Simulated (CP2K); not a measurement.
# CH4BClF− (SMILES C[BH-](F)Cl) at GFN2-xTB

Aim: the vertical ionisation energy of CH4BClF− at GFN2-xTB, from 2 runs. 

The calculation is run with CP2K 2026.2.

4 further runs of the same task are left out: 4 set aside as unsound or not needed.

## Step 1: The system as given

The species is CH4BClF− (8 atoms), meant as a singlet with charge -1. SMILES: `C[BH-](F)Cl`. The shape is that of a GFN2-xTB optimisation.

Bond lengths: C1–B2 1.631 Å, B2–F3 1.409 Å, B2–Cl4 1.912 Å, C1–H5 1.090 Å, C1–H6 1.090 Å, C1–H7 1.091 Å, B2–H8 1.208 Å. Some angles: C1–B2–F3 111.2°, C1–B2–Cl4 107.7°, F3–B2–Cl4 107.0°, C1–B2–H8 114.9°, F3–B2–H8 109.6°, Cl4–B2–H8 105.9°, B2–C1–H5 111.6°, B2–C1–H6 111.8°, B2–C1–H7 110.5°, H5–C1–H6 107.6°.

## Step 2: Energy and forces at GFN2-xTB

The input, molecule.xyz:

```xyz
8

C     -0.132190     0.845100     0.168630
B      0.277100    -0.694590    -0.179630
F      0.939260    -1.304560     0.904170
Cl    -1.338610    -1.674590    -0.469040
H     -0.685960     1.307690    -0.648810
H     -0.753020     0.906340     1.062640
H      0.760710     1.447110     0.346500
H      0.932710    -0.832510    -1.184460
```

The input, qs.inp:

```
&GLOBAL
 PROJECT_NAME qs
 RUN_TYPE ENERGY_FORCE
 PRINT_LEVEL MEDIUM
&END GLOBAL

&FORCE_EVAL
 METHOD Quickstep
 &DFT
  CHARGE -1
  MULTIPLICITY 1
  &QS
   METHOD XTB
   EPS_DEFAULT 1.0E-10
   &XTB
    GFN_TYPE TBLITE
    &TBLITE
     METHOD GFN2
    &END TBLITE
    CHECK_ATOMIC_CHARGES F
   &END XTB
  &END QS
  &POISSON
   PERIODIC NONE
   POISSON_SOLVER ANALYTIC
  &END POISSON
  &SCF
   SCF_GUESS ATOMIC
   EPS_SCF 1.0E-06
   MAX_SCF 150
   ADDED_MOS 8
   &DIAGONALIZATION
    ALGORITHM STANDARD
   &END DIAGONALIZATION
   &MIXING
    METHOD DIRECT_P_MIXING
    ALPHA 0.4
   &END MIXING
   &SMEAR ON
    METHOD FERMI_DIRAC
    ELECTRONIC_TEMPERATURE [K] 300
   &END SMEAR
  &END SCF
  &PRINT
   &MOMENTS
    PERIODIC F
    REFERENCE COM
    MAX_MOMENT 1
   &END MOMENTS
   &MO ON
    ENERGIES T
    OCCUPATION_NUMBERS T
    NDIGITS 6
    &EACH
     QS_SCF 0
    &END EACH
    ADD_LAST NUMERIC
   &END MO
   &HIRSHFELD OFF
   &END HIRSHFELD
  &END PRINT
 &END DFT
 &SUBSYS
  &CELL
   ABC [angstrom] 18.3 19.1 18.2
   PERIODIC NONE
  &END CELL
  &TOPOLOGY
   COORD_FILE_NAME molecule.xyz
   COORD_FILE_FORMAT XYZ
   &CENTER_COORDINATES
   &END CENTER_COORDINATES
  &END TOPOLOGY
 &END SUBSYS
 &PRINT
  &FORCES ON
  &END FORCES
 &END PRINT
&END FORCE_EVAL
```

Started as:

```sh
$ OMP_NUM_THREADS=1 cp2k.psmp qs.inp > qs.out
```

Log:

```text
CP2K| version string:                                       CP2K version 2026.2
[...]
 GLOBAL| Method name                                                        CP2K
[...]
 GLOBAL| Run type                                                   ENERGY_FORCE
[...]
                             - Atoms:                                          8
[...]
                             - Spherical basis functions:                     25
[...]
 Number of electrons:                                                         26
[...]
  *** SCF run converged in    15 steps ***
[...]
  Fermi energy:                                                 0.10677495635108
[...]
 TB_DIPOLE| Moment [Debye]         -0.31089739       0.90539097       0.07443448
 TB_DIPOLE| Derivative [a.u.]       0.00000000       0.00000000       0.00000000
[...]
 ENERGY| Total FORCE_EVAL ( QS ) energy [hartree]            -15.014522838954312
 FORCES| Atomic forces [hartree/bohr]
 FORCES|   Atom     x               y               z               |f|
 FORCES|      1 -4.05303937E-04 -2.41008866E-04 -2.23794688E-04   5.21958444E-04
 FORCES|      2 -4.39108287E-05  6.15754394E-05  1.52540476E-04   1.70259486E-04
 FORCES|      3 -9.32954923E-06  2.35019287E-05 -2.74251802E-05   3.73031051E-05
 FORCES|      4 -1.00984247E-05  7.83204223E-06 -1.14748707E-05   1.71753231E-05
 FORCES|      5  8.56712877E-05 -1.88819826E-05  5.13452085E-05   1.01648558E-04
 FORCES|      6  4.34130247E-05 -1.89141546E-05  6.84302317E-05   8.32173814E-05
 FORCES|      7  2.83898007E-04  1.63680707E-04  4.00689290E-05   3.30143865E-04
 FORCES|      8  5.56604197E-05  2.22148862E-05 -4.96901066E-05   7.78504347E-05
 FORCES| Sum    -7.78592685E-18 -4.63699717E-17 -8.47100710E-17
 FORCES| Total atomic force                                       9.68844211E-17
[...]
```

Wall time 1.1 s (1 thread of Intel Xeon Platinum 8259CL at 2.50GHz (Skylake/Cascade Lake), shared host); peak memory 0.19 GiB.

## Step 3: Doublet neutral CH4BClF, same level

molecule.xyz is that of step 2.

The input, run.inp:

```
&GLOBAL
  PROJECT_NAME run
  RUN_TYPE ENERGY_FORCE
  PRINT_LEVEL MEDIUM
&END GLOBAL

&FORCE_EVAL
  METHOD Quickstep
  &DFT
    MULTIPLICITY 2
    UKS T
    &QS
      METHOD XTB
      EPS_DEFAULT 1.0E-10
      &XTB
        GFN_TYPE TBLITE
        &TBLITE
          METHOD GFN2
        &END TBLITE
        CHECK_ATOMIC_CHARGES F
      &END XTB
    &END QS
    &POISSON
      PERIODIC NONE
      POISSON_SOLVER ANALYTIC
    &END POISSON
    &SCF
      SCF_GUESS ATOMIC
      EPS_SCF 1.0E-06
      MAX_SCF 150
      ADDED_MOS 2
      &DIAGONALIZATION
        ALGORITHM STANDARD
      &END DIAGONALIZATION
      &MIXING
        METHOD DIRECT_P_MIXING
        ALPHA 0.4
      &END MIXING
      &SMEAR ON
        METHOD FERMI_DIRAC
        ELECTRONIC_TEMPERATURE [K] 300
      &END SMEAR
    &END SCF
    # extra output
    &PRINT
      &MOMENTS
        PERIODIC F
        REFERENCE COM
        MAX_MOMENT 1
      &END MOMENTS
      &MO ON
        ENERGIES T
        OCCUPATION_NUMBERS T
        NDIGITS 6
        &EACH
          QS_SCF 0
        &END EACH
        ADD_LAST NUMERIC
      &END MO
      &HIRSHFELD OFF
      &END HIRSHFELD
    &END PRINT
  &END DFT
  # atoms, cell and kinds
  &SUBSYS
    &CELL
      ABC 18.3 19.1 18.2
      PERIODIC NONE
    &END CELL
    &TOPOLOGY
      COORD_FILE_NAME molecule.xyz
      COORD_FILE_FORMAT XYZ
      &CENTER_COORDINATES
      &END CENTER_COORDINATES
    &END TOPOLOGY
  &END SUBSYS
  &PRINT
    &FORCES ON
    &END FORCES
  &END PRINT
&END FORCE_EVAL
```

Started as:

```sh
$ OMP_NUM_THREADS=1 cp2k.psmp run.inp > run.out
```

Log:

```text
CP2K| version string:                                       CP2K version 2026.2
[...]
 GLOBAL| Method name                                                        CP2K
[...]
 GLOBAL| Run type                                                   ENERGY_FORCE
[...]
                             - Atoms:                                          8
[...]
                             - Spherical basis functions:                     25
[...]
 Number of electrons:                                                         13
[...]
  *** SCF run converged in    21 steps ***
[...]
  Fermi energy:                                                -0.42160197100299
[...]
 TB_DIPOLE| Moment [Debye]         -0.03835310       2.16355605      -1.22357841
 TB_DIPOLE| Derivative [a.u.]       0.00000000       0.00000000       0.00000000
[...]
 ENERGY| Total FORCE_EVAL ( QS ) energy [hartree]            -14.707715391291163
 FORCES| Atomic forces [hartree/bohr]
 FORCES|   Atom     x               y               z               |f|
 FORCES|      1 -2.83844187E-04  1.67183668E-02 -4.29276016E-03   1.72630283E-02
 FORCES|      2 -2.58462767E-03 -2.37045402E-02  1.87520651E-02   3.03352184E-02
 FORCES|      3 -8.72040094E-03  8.75229886E-03 -1.71115256E-02   2.11057442E-02
 FORCES|      4  1.18217792E-02  6.04840188E-03  5.02241213E-04   1.32887123E-02
 FORCES|      5  1.83408080E-03 -2.76851124E-03  7.43643272E-04   3.40316209E-03
 FORCES|      6  2.43408931E-03 -6.24974697E-03 -1.52321539E-03   6.87781310E-03
 FORCES|      7 -7.51220315E-04 -4.07290220E-03 -1.02407641E-03   4.26633294E-03
 FORCES|      8 -3.74985617E-03  5.27663309E-03  3.95362798E-03   7.58521273E-03
 FORCES| Sum    -1.04083409E-16 -1.02348685E-16  1.99493200E-16
 FORCES| Total atomic force                                       2.47196574E-16
[...]
```

It took 1.1 s on 1 thread of Intel Xeon Platinum 8259CL at 2.50GHz (Skylake/Cascade Lake), shared host; peak memory 0.19 GiB.

## Step 4: What came out

At GFN2-xTB:

| quantity | value |
| --- | --- |
| singlet CH4BClF−: total energy | -15.01452 Eh |
| singlet CH4BClF−: HOMO energy | -5.45 eV |
| singlet CH4BClF−: LUMO energy | 3.80 eV |
| singlet CH4BClF−: HOMO–LUMO gap | 9.25 eV |
| singlet CH4BClF−: largest force on an atom | 0.027 eV/Å |
| doublet neutral CH4BClF: total energy | -14.70772 Eh |
| doublet neutral CH4BClF: dipole moment (from atomic charges alone) | 2.49 D |
| doublet neutral CH4BClF: HOMO energy (highest over α and β) | -11.64 eV |
| doublet neutral CH4BClF: LUMO energy (lowest over α and β) | -11.31 eV |
| doublet neutral CH4BClF: largest force on an atom | 1.560 eV/Å |
| vertical detachment energy (to the doublet neutral) | 8.349 eV |

Removing an electron at fixed nuclei costs 8.35 eV (193 kcal/mol). xTB total energies overstate such differences by several eV unless an empirical shift is taken off; none is applied here. The dipole (doublet neutral CH4BClF) comes from point charges on the atoms alone, without atomic dipoles, so it is partial.
